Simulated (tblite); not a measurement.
# GaH2SF (SMILES [F][GaH][SH]): levels of theory compared

Aim: a comparison of 3 runs (GFN1-xTB, IPEA1-xTB, GFN2-xTB) of GaH2SF. 

The calculation is run with tblite 0.8.0.

17 further runs of the same task are left out: 17 set aside as unsound or not needed.

## (1) The molecule

The species is GaH2SF (5 atoms), meant as a singlet with charge 0. As SMILES, `[F][GaH][SH]`. The Ga2–H4 distance was set to 2.308 Å, away from the relaxed value. At this shape a bond of the SMILES string is far longer than usual.

Bond lengths: F1–Ga2 1.759 Å, Ga2–S3 2.216 Å, S3–H5 1.332 Å. Angles: F1–Ga2–S3 111.8°, Ga2–S3–H5 88.2°.

## (2) Energy and gradient at GFN1-xTB (run 1)

The input, xtb_job.py:

```python
import json
import numpy as np
from ase import Atoms
from tblite.ase import TBLite
from ase.units import Hartree
from ase.units import Debye

system = Atoms(
    symbols=["F", "Ga", "S", "H", "H"],
    positions=[
        [-0.993236, 0.778518, 1.365594],
        [0.010674, 0.106048, 0.087694],
        [1.889724, 1.251528, -0.171926],
        [-1.018700, -1.736790, -0.845440],
        [1.484024, 2.057808, 0.808254],
    ],
)
start = system.get_positions()

system.calc = TBLite(method="GFN1-xTB", multiplicity=1, accuracy=0.1, verbosity=0)
print(f"Potential energy: {system.get_potential_energy() / Hartree:.6f} Eh")
print(f"Dipole: {np.linalg.norm(system.get_dipole_moment()) / Debye:.4f} D")
for a, q in zip(system, system.get_charges()):
    print(f"{a.symbol}{a.index + 1} {q:+.4f}")
print("Forces (eV/angstrom):")
for a, F in zip(system, system.get_forces()):
    print(f"{a.symbol:<2} {F[0]:11.6f} {F[1]:11.6f} {F[2]:11.6f}")
json.dump(dict(energy=system.get_potential_energy(), forces=system.get_forces().tolist(), dipole=system.get_dipole_moment().tolist(), charges=system.get_charges().tolist(),
               symbols=system.get_chemical_symbols(), start=start.tolist(), final=system.positions.tolist()), open("results.json", "w"))
```

Command:

```console
$ python xtb_job.py
```

Output:

```text
Potential energy: -11.268943 Eh
Dipole: 2.2896 D
F1 -0.3639
Ga2 +0.4551
S3 -0.1518
H4 -0.1133
H5 +0.1739
Forces (eV/angstrom):
F     0.249755   -0.044076   -0.209846
Ga   -0.787946   -1.551949   -0.836766
S    -0.629097   -0.212043    0.235991
H     1.113075    1.921025    0.945182
H     0.054213   -0.112957   -0.134561
```

Run time: 0.28 s. Hardware: 1 thread of Intel Xeon at 2.70GHz, shared host.

## (3) Energy and forces at IPEA1-xTB (run 2)

The input, molecule.xyz:

```xyz
5

F     -0.993236     0.778518     1.365594
Ga     0.010674     0.106048     0.087694
S      1.889724     1.251528    -0.171926
H     -1.018700    -1.736790    -0.845440
H      1.484024     2.057808     0.808254
```

The input, job.py:

```python
import json
import numpy as np
from ase.io import read
from tblite.ase import TBLite
from ase.units import kJ, mol as mol_
from ase.units import Debye

molecule = read("molecule.xyz")
start = molecule.get_positions()

molecule.calc = TBLite(method="IPEA1-xTB", accuracy=0.1, spin_polarization=1.0, verbosity=0)
print(f"Potential energy: {molecule.get_potential_energy() / (kJ / mol_):.6f} kJ/mol")
print(f"Dipole: {np.linalg.norm(molecule.get_dipole_moment()) / Debye:.4f} D")
for a, q in zip(molecule, molecule.get_charges()):
    print(f"{a.symbol}{a.index + 1} {q:+.4f}")
print("Forces (eV/angstrom):")
for a, F in zip(molecule, molecule.get_forces()):
    print(f"{a.symbol:<2} {F[0]:11.6f} {F[1]:11.6f} {F[2]:11.6f}")
json.dump(dict(energy=molecule.get_potential_energy(), forces=molecule.get_forces().tolist(), dipole=molecule.get_dipole_moment().tolist(), charges=molecule.get_charges().tolist(),
               symbols=molecule.get_chemical_symbols(), start=start.tolist(), final=molecule.positions.tolist()), open("results.json", "w"))
```

Command:

```console
$ python job.py
```

Output:

```text
Potential energy: -30737.647518 kJ/mol
Dipole: 1.7677 D
F1 -0.3147
Ga2 +0.2814
S3 -0.0990
H4 -0.0190
H5 +0.1514
Forces (eV/angstrom):
F     0.466506   -0.000506   -0.318790
Ga   -1.745237   -2.850947   -1.336990
S    -0.541664    0.173641    0.515855
H     1.634813    2.888605    1.447968
H     0.185582   -0.210792   -0.308043
```

Wall time 0.95 s (1 thread of Intel Xeon at 2.70GHz, shared host).

## (4) Energy and forces at GFN2-xTB (run 3)

The input, job.py:

```python
import json
import numpy as np
from tblite.interface import Calculator

symbols = ["F", "Ga", "S", "H", "H"]
numbers = np.array([9, 31, 16, 1, 1])
positions = np.array([
    [-0.993236, 0.778518, 1.365594],
    [0.010674, 0.106048, 0.087694],
    [1.889724, 1.251528, -0.171926],
    [-1.018700, -1.736790, -0.845440],
    [1.484024, 2.057808, 0.808254],
]) / 0.52917721  # angstrom to bohr

xtb = Calculator("GFN2-xTB", numbers, positions, charge=0, uhf=0)
xtb.set("accuracy", 0.1)
xtb.add("spin-polarization", 1.0)
sp = xtb.singlepoint()

print(f"total energy: {sp.get('energy') * 27.211386:.8f} eV")
eps = np.atleast_2d(sp.get("orbital-energies")) * 27.211386
occ = np.atleast_2d(sp.get("orbital-occupations"))
filled = occ.sum(axis=0) if eps.shape[0] == 1 else occ[0]
homo = np.nonzero(filled > 0.5)[0].max()
print(f"HOMO {eps[0, homo]:.4f} eV")
if homo + 1 < eps.shape[1]:
    print(f"LUMO {eps[0, homo + 1]:.4f} eV, gap {eps[0, homo + 1] - eps[0, homo]:.4f} eV")
mu = sp.get("dipole") * 2.541746
print(f"|mu|: {np.linalg.norm(mu):.4f} D, components " + " ".join(f"{c:.4f}" for c in mu))
q = sp.get("charges")
g = sp.get("gradient")
print("atom     charge      dE/dx        dE/dy        dE/dz   (Eh/bohr)")
for i, s in enumerate(symbols):
    print(f"{s:<2}{i + 1:<3} {q[i]:9.4f} {g[i, 0]:12.7f} {g[i, 1]:12.7f} {g[i, 2]:12.7f}")
print(f"gradient norm {np.linalg.norm(g):.6f} Eh/bohr")
out = {k: np.asarray(sp.get(k)).tolist() for k in ("energy", "gradient", "charges", "dipole", "orbital-energies", "orbital-occupations")}
out.update(symbols=symbols, positions=(positions * 0.529177210903).tolist())
json.dump(out, open("results.json", "w"))
```

Command:

```console
$ python job.py
```

Output:

```text
------------------------------------------------------------
  cycle        total energy    energy error   density error
------------------------------------------------------------
      1     -10.06669799126  -1.0084145E+01   4.8816936E-01
      2     -10.23774776064  -1.7104977E-01   2.8519975E-01
      3     -10.22711091944   1.0636841E-02   1.5749849E-01
      4     -10.24836202014  -2.1251101E-02   3.8379501E-02
      5     -10.24807904498   2.8297516E-04   2.6545499E-02
      6     -10.24919760167  -1.1185567E-03   9.9355678E-03
      7     -10.24921184294  -1.4241270E-05   2.3193214E-03
      8     -10.24921962451  -7.7815701E-06   1.1155740E-03
      9     -10.24921869178   9.3273119E-07   6.9928236E-04
     10     -10.24921975197  -1.0601951E-06   1.6592788E-04
     11     -10.24921977147  -1.9496753E-08   2.6884792E-05
     12     -10.24921977132   1.4690826E-10   1.7926715E-05
     13     -10.24921977178  -4.5958615E-10   2.6246731E-06
     14     -10.24921977178  -2.3092639E-13   8.8070805E-07
------------------------------------------------------------

 total:                                   0.005 sec
total energy: -278.89547541 eV
HOMO -11.4972 eV
LUMO -9.3689 eV, gap 2.1282 eV
|mu|: 1.6134 D, components 1.4344 0.4873 -0.5549
atom     charge      dE/dx        dE/dy        dE/dz   (Eh/bohr)
F 1     -0.2810    0.0021052   -0.0014292   -0.0026780
Ga2      0.2382    0.0210571    0.0309389    0.0130903
S 3     -0.1531   -0.0083780   -0.0027095    0.0032960
H 4     -0.0278   -0.0164210   -0.0273370   -0.0130590
H 5      0.2238    0.0016366    0.0005368   -0.0006493
gradient norm 0.053525 Eh/bohr
```

Wall time 0.16 s (1 thread of Intel Xeon at 2.70GHz, shared host).

## (5) The series

```tsv
run	level	spin polarization	energy (Eh)	dipole moment (D)	largest force (eV/Å)	wall time
1	GFN1-xTB	–	-11.268943	2.29	2.413	0.28 s
2	IPEA1-xTB	1	-11.707352	1.77	3.621	0.95 s
3	GFN2-xTB	1	-10.249220	1.61	2.039	0.16 s
```

## (6) Summary of results

```
                       quantity         value
            run 3: total energy  -10.24922 Eh
           run 3: dipole moment        1.61 D
             run 3: HOMO energy     -11.50 eV
             run 3: LUMO energy      -9.37 eV
           run 3: HOMO–LUMO gap       2.13 eV
run 3: largest force on an atom    2.039 eV/Å
```

The dipole moment (its size) runs from 1.61 D (GFN2-xTB) to 2.29 D (GFN1-xTB). Force-field and semi-empirical energies have zeros of their own, so their totals don't compare. All runs together took 1.4 s, the longest 0.95 s.
